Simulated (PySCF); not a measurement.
# C6H2FeN6 (-2): ligand-field states, spin distribution, part 2 of 2

PySCF 2.14.0. Atoms count from 0. The steps go on from the part before.

### Step 8. Ligand-field states: state-averaged CASSCF (avg hs) in water

Job settings and geometry (Å):

```
{"job": {"kind": "lf", "basis": {"metal": "x2c-TZVPall", "ligand": "x2c-SVPall"}, "nevpt": true, "solvent": "water", "avg": "hs"}, "charge": -2, "metal": "Fe", "open_shell": "d6"}
Fe     0.000000     0.000000     0.000000
N      1.912177     0.009237     0.000000
C      3.064916     0.027835     0.000000
H      4.147463     0.038466     0.000000
C     -1.912631    -0.005252    -0.000000
N     -3.084251     0.001075    -0.000000
N      0.009237     1.912177     0.000000
C      0.027835     3.064916     0.000000
H      0.038466     4.147463     0.000000
C     -0.005252    -1.912631    -0.000000
N      0.001075    -3.084251    -0.000000
C     -0.009465    -0.009465     1.940338
N     -0.004059    -0.004059     3.111649
C     -0.009465    -0.009465    -1.940338
N     -0.004059    -0.004059    -3.111649
```

With the program's defaults for keys left out, this is: state-averaged CASSCF of the metal d shell, SC-NEVPT2 on the averaged canonical orbitals, state-interaction spin-orbit coupling.

The log of the run:

```text
basis functions 226, electrons 108, active (6e, 5o)
stage 1: DIIS on the effective Fock matrix, level shift 0.30
cycle   1  E = -1817.7779973634  dE = -1.818e+03  max|g| = 2.989e+00
cycle   2  E = -1822.6890627112  dE = -4.911e+00  max|g| = 1.963e+00
cycle   3  E = -1821.3187049815  dE =  1.370e+00  max|g| = 2.513e+00
cycle   4  E = -1825.5244237299  dE = -4.206e+00  max|g| = 5.645e-01
cycle   5  E = -1826.2165594668  dE = -6.921e-01  max|g| = 1.188e-01
cycle   6  E = -1826.2507692509  dE = -3.421e-02  max|g| = 6.049e-02
cycle   7  E = -1826.2631455654  dE = -1.238e-02  max|g| = 2.694e-02
cycle   8  E = -1826.2640971764  dE = -9.516e-04  max|g| = 4.438e-02
cycle   9  E = -1826.2648377248  dE = -7.405e-04  max|g| = 4.091e-02
cycle  10  E = -1826.2656919621  dE = -8.542e-04  max|g| = 3.215e-02
cycle  11  E = -1826.2660220287  dE = -3.301e-04  max|g| = 2.676e-02
cycle  12  E = -1826.2662398889  dE = -2.179e-04  max|g| = 2.337e-02
cycle  13  E = -1826.2663805954  dE = -1.407e-04  max|g| = 1.962e-02
cycle  14  E = -1826.2664424807  dE = -6.189e-05  max|g| = 1.759e-02
cycle  15  E = -1826.2664981514  dE = -5.567e-05  max|g| = 1.571e-02
cycle  16  E = -1826.2664956233  dE =  2.528e-06  max|g| = 1.633e-02
cycle  17  E = -1826.2665094379  dE = -1.381e-05  max|g| = 1.587e-02
cycle  18  E = -1826.2665824735  dE = -7.304e-05  max|g| = 1.355e-02
cycle  19  E = -1826.2665965398  dE = -1.407e-05  max|g| = 1.231e-02
cycle  20  E = -1826.2666241365  dE = -2.760e-05  max|g| = 1.004e-02
cycle  21  E = -1826.2666492581  dE = -2.512e-05  max|g| = 9.090e-03
cycle  22  E = -1826.2666734594  dE = -2.420e-05  max|g| = 8.128e-03
cycle  23  E = -1826.2666662890  dE =  7.170e-06  max|g| = 8.501e-03
cycle  24  E = -1826.2666510774  dE =  1.521e-05  max|g| = 9.721e-03
cycle  25  E = -1826.2666309213  dE =  2.016e-05  max|g| = 1.075e-02
cycle  26  E = -1826.2666039570  dE =  2.696e-05  max|g| = 1.113e-02
stage 2: quasi-Newton rotations from the point of smallest gradient
cycle  28  E = -1826.2667305491  dE = -5.709e-05  max|g| = 1.396e-03
cycle  29  E = -1826.2667339877  dE = -3.439e-06  max|g| = 1.673e-03
cycle  30  E = -1826.2667359001  dE = -1.912e-06  max|g| = 1.995e-04
cycle  31  E = -1826.2667359982  dE = -9.807e-08  max|g| = 1.140e-04
cycle  32  E = -1826.2667360495  dE = -5.132e-08  max|g| = 6.253e-05
cycle  33  E = -1826.2667360592  dE = -9.677e-09  max|g| = 2.361e-05
cycle  34  E = -1826.2667360603  dE = -1.164e-09  max|g| = 2.911e-06
converged average energy = -1826.2667360603

 mult deg   label        CASSCF/cm-1   NEVPT2/cm-1
   1   1   1A1                 0.0           0.0
   3   1   3B2             10225.7       17126.9
   3   1   3B1             11519.2       18802.3
   3   1   3A2             11535.8       18842.1
   3   1   3B1             16994.5       24087.9
   3   1   3A2             17069.1       24142.3
   1   1   1B2             18820.1       25588.1
   5   1   5A1             10333.7       26039.9
   3   1   3A1             18586.2       26210.6
   5   1   5B1             10538.0       26248.2
   5   1   5A2             10584.9       26310.2
   1   1   1A2             20059.7       27262.2
   1   1   1B1             20093.7       27299.7
   1   1   1B1             31551.6       37145.0
   1   1   1A2             31673.6       37252.7
   1   1   1A1             32890.5       39486.8
   3   1   3B1             31171.7       44483.9
   3   1   3A2             31190.6       44493.4
   3   1   3A1             32849.6       45898.5
   3   1   3B2             32163.6       45917.0
   3   1   3B1             33187.6       46366.2
   3   1   3A2             33180.8       46385.6
   3   1   3A1             35298.2       48374.3
   3   1   3A2             35929.9       48378.2
   3   1   3B1             35927.9       48379.9
   3   1   3B2             35605.5       48731.1
   3   1   3B2             37155.8       49836.8
   3   1   3A1             40995.4       52071.6
   3   1   3A2             41023.1       52111.6
   3   1   3B1             41035.5       52122.5
   1   1   1A1             40877.4       52702.5
   1   1   1B1             41921.2       53117.1
   1   1   1A2             41915.3       53146.1
   5   1   5B2             33491.5       54168.4
   1   1   1A1             43240.5       54243.5
   1   1   1A1             43649.5       55978.2
   1   1   1B2             43409.9       56149.3
   5   1   5A1             35268.8       56538.7
   3   1   3B2             47289.1       60704.3
   1   1   1A2             49471.0       61298.2
   1   1   1B1             49564.5       61414.5
   1   1   1B2             49490.4       61511.4
   1   1   1B1             52018.1       61792.9
   1   1   1A2             52037.0       61809.6
   1   1   1B2             50817.8       62465.4
   1   1   1A1             52850.5       62842.8
   3   1   3B2             53431.4       68867.1
   1   1   1B2             59444.2       69436.2
   3   1   3B2             59237.5       69894.6
   1   1   1A1             59759.7       70522.6
   3   1   3B1             54849.5       71654.7
   3   1   3A2             54859.6       71660.8
   3   1   3A2             61119.1       72328.3
   3   1   3B1             61071.9       72328.4
   3   1   3B2             54727.4       72881.5
   3   1   3B1             57565.6       74167.1
   3   1   3A2             57579.8       74188.8
   3   1   3A1             56108.0       74597.3
   3   1   3A1             58440.6       75525.9
   1   1   1A1             62742.8       76149.1

spin-orbit levels / cm-1
      0.00  x1  1A1 1.00
  17106.09  x1  3B2 0.98
  17116.08  x1  3B2 0.99
  17117.13  x1  3B2 0.99
  18747.31  x1  3B1 0.60 3A2 0.39
  18748.65  x1  3B1 0.65 3A2 0.35
  18820.80  x1  3B1 0.99
  18858.76  x1  3A2 0.99
  18879.82  x1  3A2 0.65 3B1 0.34
  18930.00  x1  3A2 0.59 3B1 0.38
  23963.13  x1  3B1 0.59 3A2 0.35 1B2 0.04
  24034.92  x1  3B1 0.96
  24036.47  x1  3B1 0.65 3A2 0.33
  24088.64  x1  3A2 0.96
  24176.10  x1  3A2 0.60 3B1 0.37
  24197.48  x1  3A2 0.65 3B1 0.33
  25676.49  x1  1B2 0.95
  25843.41  x1  5B1 0.29 3A1 0.28 5A2 0.24
  25843.74  x1  5B1 0.29 3A1 0.28 5A2 0.24
  25940.34  x1  5A1 0.66 5B1 0.18 5A2 0.14
  26024.74  x1  3A1 0.46 5B1 0.30 5A2 0.20
  26036.75  x1  5A1 0.55 5B1 0.24 3A1 0.17
  26046.22  x1  5A1 0.59 5A2 0.19 3A1 0.17
  26082.27  x1  5A1 0.89 5B1 0.05 5A2 0.05
  26087.41  x1  5A1 0.87 5A2 0.06 5B1 0.03
  26409.63  x1  5B1 0.52 5A1 0.32 5A2 0.15
  26424.07  x1  5B1 0.67 5A1 0.26 5A2 0.04
  26443.91  x1  5B1 0.38 3A1 0.27 5A2 0.18
  26461.48  x1  5B1 0.51 3A1 0.43 1B1 0.04
  26479.21  x1  5B1 0.64 3A1 0.15 5A2 0.12
```

It took 48 s on 1 thread of Arm Neoverse V1, shared host; peak memory 1.1 GiB.

Key values:

```tsv
quantity	value
spin-orbit constant ζ	393 cm⁻¹
```

Powder susceptibility:

```tsv
T (K)	χT (cm³ K/mol)	μ(eff)
2	0.000	0.04
20	0.002	0.14
100	0.011	0.30
300	0.035	0.53
```

### Step 9. The runs side by side

From the NEVPT2 states (cm⁻¹; the spread is that of the fitted one-electron ligand-field levels):

```tsv
step	setting	ground state	next state	orbital spread	Racah B	ζ	μ(eff), 300 K
3	as given	1A1	3B2 at 19552	27694	971	382	0.48
8	avg hs	1A1	3B2 at 17127	25700	960	393	0.53
```

### Step 10. Summary of results

This closing draws on all 2 parts.

```
                                                                 quantity                 value
                                                              point group                   C2v
                                     rotational constants (main isotopes)  0.71, 0.70, 0.70 GHz
           spin-orbit constant ζ (step 3, state-averaged CASSCF in water)              382 cm⁻¹
ground multiplicity, μ(eff) at 300 K (step 3, 6 donors at 1.91 to 1.94 Å)            1, 0.48 μB
ground multiplicity, μ(eff) at 300 K (step 8, 6 donors at 1.91 to 1.94 Å)            1, 0.53 μB
```

**Reading.** Over 7 steps the energy fell by 0.316 eV; of the close pairs, Fe0–N1 changed most, 2.019 to 1.912 Å. In step 3, χT goes from 0.00 at 2 K to 0.03 cm³ K/mol at 300 K: the ground level is non-magnetic, and only a small temperature-independent term remains. The spread of the ligand-field levels runs from 25700 cm⁻¹ (avg hs) to 27694 cm⁻¹ (as given); μ(eff) at 300 K: 0.48 to 0.53 μB. The bonding is strongly covalent, and an active space of the metal's shell alone is small for it, so these values are rough.
